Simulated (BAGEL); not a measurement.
# GeSe (Germanium monoselenide): CASPT2(10,8)/6-31G(d) (density fitting with qzvpp-jkfit, spherical functions)

Aim: the vertical ionisation energy of GeSe (Germanium monoselenide) at CASPT2(10,8)/6-31G* (density fitting with qzvpp-jkfit, spherical functions), from 2 runs. 

The results are computed with BAGEL 1.2.2.

7 further runs of the same task are left out: 1 that didn't finish, 6 set aside as unsound or not needed.

### 1 Starting point

GeSe: 2 atoms, total charge 0, spin state singlet. As SMILES, `[Ge-]#[Se+]`. The bond length is the measured one.

Bond lengths: Ge1–Se2 2.135 Å.

### 2 A single-point energy at CASPT2(10,8)/6-31G(d) (density fitting with qzvpp-jkfit, spherical functions)

File input.json:

```json
{ "bagel" : [

{
  "title" : "molecule",
  "basis" : "6-31gs.json",
  "df_basis" : "qzvpp-jkfit",
  "angstrom" : true,
  "geometry" : [
    { "atom" : "Ge", "xyz" : [    0.000000,    0.000000,    0.000000 ] },
    { "atom" : "Se", "xyz" : [    0.000000,    0.000000,    2.134629 ] }
  ]
},
{ "title" : "hf" },
{ "title" : "casscf", "nstate" : 1, "nact" : 8, "nclosed" : 28, "maxiter" : 200, "natocc" : true },
{ "title" : "print", "file" : "orbitals.molden", "orbitals" : true },
{ "title" : "smith", "method" : "caspt2", "ms" : true, "xms" : true, "sssr" : true, "shift" : 0.0, "ncore" : 18 }

]}
```

The basis set 6-31G* is read from a file made from the Basis Set Exchange's data (not shown).

Run with:

```
$ BAGEL_NUM_THREADS=1 BAGEL input.json > input.out
```

Standard output:

```text
* using 1 threads per process

  ===============================================================
  ===============================================================

  *** Geometry ***

  { "atom" : "Ge", "xyz" : [      0.000000,      0.000000,      0.000000 ] },
  { "atom" : "Se", "xyz" : [      0.000000,      0.000000,      4.033864 ] },

  Number of auxiliary basis functions:      532

  Since a DF basis is specified, we compute 2- and 3-index integrals:
    o Being stored without compression. Storage requirement is 0.017 GB

  Number of basis functions:       64
  Number of electrons      :       66

    * METHOD: MOLECULE                             0.25

  *** RHF ***

  === Nuclear Repulsion ===
   269.7165667706

      * DIIS with orbital gradients will be used.

  === RHF iteration (6-31gs.json) ===
      0      -4474.54171581          0.01291295           0.08
      1      -4474.56884434          0.01401435           0.08
      2      -4474.65700069          0.00107521           0.08
      3      -4474.65797637          0.00045869           0.08
      4      -4474.65809438          0.00010600           0.08
      5      -4474.65810827          0.00003645           0.08
[... 4 lines of this table left out ...]
     10      -4474.65811150          0.00000002           0.08
     11      -4474.65811150          0.00000001           0.08
    * SCF iteration converged.

    * Permanent dipole moment:
           (   -0.000000,    -0.000000,     0.992917) a.u.

    * METHOD: HF                                   1.17

  ---------------------------
      CASSCF calculation
  ---------------------------

    * nstate   :      1
    * nclosed  :     28
    * nact     :      8
    * nvirt    :     28
  === CASSCF iteration (6-31gs.json) ===

    * Using the second-order algorithm

      0  0     -4474.69343554     2.95e-03      0.06

      1  0     -4474.72238955     1.25e-03      0.39

      2  0     -4474.72752982     2.96e-04      0.37

[... 31 lines of this table left out ...]

     19  0     -4474.72823280     8.54e-09      0.35

    * Second-order optimization converged. *

     guess   0:   closed 11111...             open ........

  === FCI iteration ===

      0  0     -4474.65473927     4.86e-03      0.00
      1  0     -4474.71449111     2.44e-03      0.00
      2  0     -4474.72591639     9.68e-04      0.00
      3  0     -4474.72805817     2.62e-04      0.00
      4  0     -4474.72821240     9.38e-05      0.00
      5  0     -4474.72823052     3.11e-05      0.00
[... 9 lines of this table left out ...]
     15  0     -4474.72823280     2.06e-10      0.00
     16  0 *   -4474.72823280     6.20e-11      0.00

     * ci vector, state   0, <S^2> = -0.0000
       22222...     0.9588033791
       2222.2..    -0.0736097216
       222.2.2.    -0.0736097216
       2.2222..    -0.0619754597
       2.222.2.    -0.0619754597
       22.22..2    -0.0590706852
       222ab2..    -0.0500152344
       222ba2..    -0.0500152344
       222ba.2.     0.0500152344
       222ab.2.     0.0500152344
       2222.ab.    -0.0500152344
       2222.ba.    -0.0500152344
       222.2ab.     0.0500152344
       222.2ba.     0.0500152344

    * METHOD: CASSCF                               7.55

    * METHOD: PRINT                                0.01

  === SMITH program ===

    * freezing 18 orbitals

    * Approximate memory requirement for SMITH calulation per MPI process:
      o Storage requirement for T-amplitude, lambda, and residual is 0.00 GB
      o Storage requirement for MO integrals is 0.00 GB
    * Calculating and saving rdm4f

    * Zeroth order energy : state  0       -4.9928135560

    * CASPT2 iteration is performed using redundant basis

      ---- iteration ----

        0    -0.43459829     0.00375301      0.09
        1    -0.43521381     0.00030523      0.09
        2    -0.43522158     0.00002728      0.09
        3    -0.43522163     0.00000324      0.09
        4    -0.43522163     0.00000031      0.09

      -------------------

    * CASPT2 energy : state  0    -4475.1634544320
        reference weight              0.9100884088

    * METHOD: SMITH                                1.42

  ===============================================================
```

Wall time 11 s (1 thread of Arm Neoverse V2, shared host); peak memory 0.23 GiB.

### 3 The doublet cation

File calc.json:

```json
{ "bagel" : [

{
  "title" : "molecule",
  "basis" : "6-31gs.json",
  "df_basis" : "qzvpp-jkfit",
  "angstrom" : true,
  "geometry" : [
    { "atom" : "Ge", "xyz" : [    0.000000,    0.000000,    0.000000 ] },
    { "atom" : "Se", "xyz" : [    0.000000,    0.000000,    2.134629 ] }
  ]
},
{
  "title" : "hf",
  "charge" : 2
},
{
  "title" : "casscf",
  "nstate" : 1,
  "nact" : 8,
  "nclosed" : 28,
  "charge" : 1,
  "nspin" : 1,
  "maxiter" : 200,
  "natocc" : true
},
{
  "title" : "print",
  "file" : "orbitals.molden",
  "orbitals" : true
},
{
  "title" : "smith",
  "method" : "caspt2",
  "ms" : true,
  "xms" : true,
  "sssr" : true,
  "shift" : 0.0,
  "ncore" : 18
}

]}
```

The basis set 6-31G* is read from a file made from the Basis Set Exchange's data (not shown).

Run with:

```
$ BAGEL_NUM_THREADS=1 BAGEL calc.json > calc.out
```

Standard output:

```text
* using 1 threads per process

  ===============================================================
  ===============================================================

  *** Geometry ***

  { "atom" : "Ge", "xyz" : [      0.000000,      0.000000,      0.000000 ] },
  { "atom" : "Se", "xyz" : [      0.000000,      0.000000,      4.033864 ] },

  Number of auxiliary basis functions:      532

  Since a DF basis is specified, we compute 2- and 3-index integrals:
    o Being stored without compression. Storage requirement is 0.017 GB

  Number of basis functions:       64
  Number of electrons      :       66

    * METHOD: MOLECULE                             0.25

  *** RHF ***

  === Nuclear Repulsion ===
   269.7165667706

      * DIIS with orbital gradients will be used.

  === RHF iteration (6-31gs.json) ===
      0      -4473.51465279          0.01512196           0.08
      1      -4473.52248790          0.01789821           0.08
      2      -4473.66502276          0.00182254           0.08
      3      -4473.66700750          0.00059558           0.08
      4      -4473.66732825          0.00023040           0.08
      5      -4473.66741987          0.00011979           0.08
[... 7 lines of this table left out ...]
     13      -4473.66745681          0.00000001           0.08
     14      -4473.66745681          0.00000001           0.07
    * SCF iteration converged.

    * Permanent dipole moment:
           (   -0.000000,     0.000000,     1.825590) a.u.

    * METHOD: HF                                   1.39

  ---------------------------
      CASSCF calculation
  ---------------------------

    * nstate   :      1
    * nclosed  :     28
    * nact     :      8
    * nvirt    :     28
  === CASSCF iteration (6-31gs.json) ===

    * Using the second-order algorithm

      0  0     -4474.36222731     1.04e-02      0.07

      1  0     -4474.38959205     9.20e-04      0.41

      2  0     -4474.39339400     3.07e-04      0.38

[... 43 lines of this table left out ...]

     25  0     -4474.39436887     6.37e-09      0.37

    * Second-order optimization converged. *

     guess   0:   closed 1111....             open ....1...

  === FCI iteration ===

      0  0     -4474.33596891     3.74e-03      0.00
      1  0     -4474.38684478     1.52e-03      0.00
      2  0     -4474.39327288     5.49e-04      0.00
      3  0     -4474.39422631     1.85e-04      0.00
      4  0     -4474.39435051     6.41e-05      0.00
      5  0     -4474.39436552     2.56e-05      0.00
[... 10 lines of this table left out ...]
     16  0     -4474.39436887     2.50e-10      0.00
     17  0 *   -4474.39436887     7.79e-11      0.00

     * ci vector, state   0, <S^2> = 0.7500
       2222a...    -0.9634319518
       222.a2..    -0.1421736146
       22.2a.2.    -0.1077041461
       2.22a..2    -0.0580978449
       222.2a..    -0.0507824156
       2ba2a.ba     0.0505890062

    * METHOD: CASSCF                              10.18

    * METHOD: PRINT                                0.01

  === SMITH program ===

    * freezing 18 orbitals

    * Approximate memory requirement for SMITH calulation per MPI process:
      o Storage requirement for T-amplitude, lambda, and residual is 0.00 GB
      o Storage requirement for MO integrals is 0.00 GB
    * Calculating and saving rdm4f

    * Zeroth order energy : state  0       -6.7972721426

    * CASPT2 iteration is performed using redundant basis

      ---- iteration ----

        0    -0.41464343     0.00341436      0.09
        1    -0.41520004     0.00028404      0.09
        2    -0.41520752     0.00002808      0.09
        3    -0.41520758     0.00000280      0.09
        4    -0.41520758     0.00000033      0.09

      -------------------

    * CASPT2 energy : state  0    -4474.8095764483
        reference weight              0.9185051320

    * METHOD: SMITH                                1.51

  ===============================================================
```

Run time: 14 s. Hardware: 1 thread of Arm Neoverse V2, shared host; peak memory 0.27 GiB.

### 4 Outcome

At CASPT2(10,8)/6-31G* (density fitting with qzvpp-jkfit, spherical functions), 18 core orbitals frozen:

| quantity | value |
| --- | --- |
| singlet GeSe: total energy | -4475.16345 Eh |
| doublet cation: total energy | -4474.80958 Eh |
| vertical ionisation energy (to the doublet cation) | 9.630 eV |

**Reading.** The vertical ionisation energy comes to 9.63 eV (929 kJ/mol).
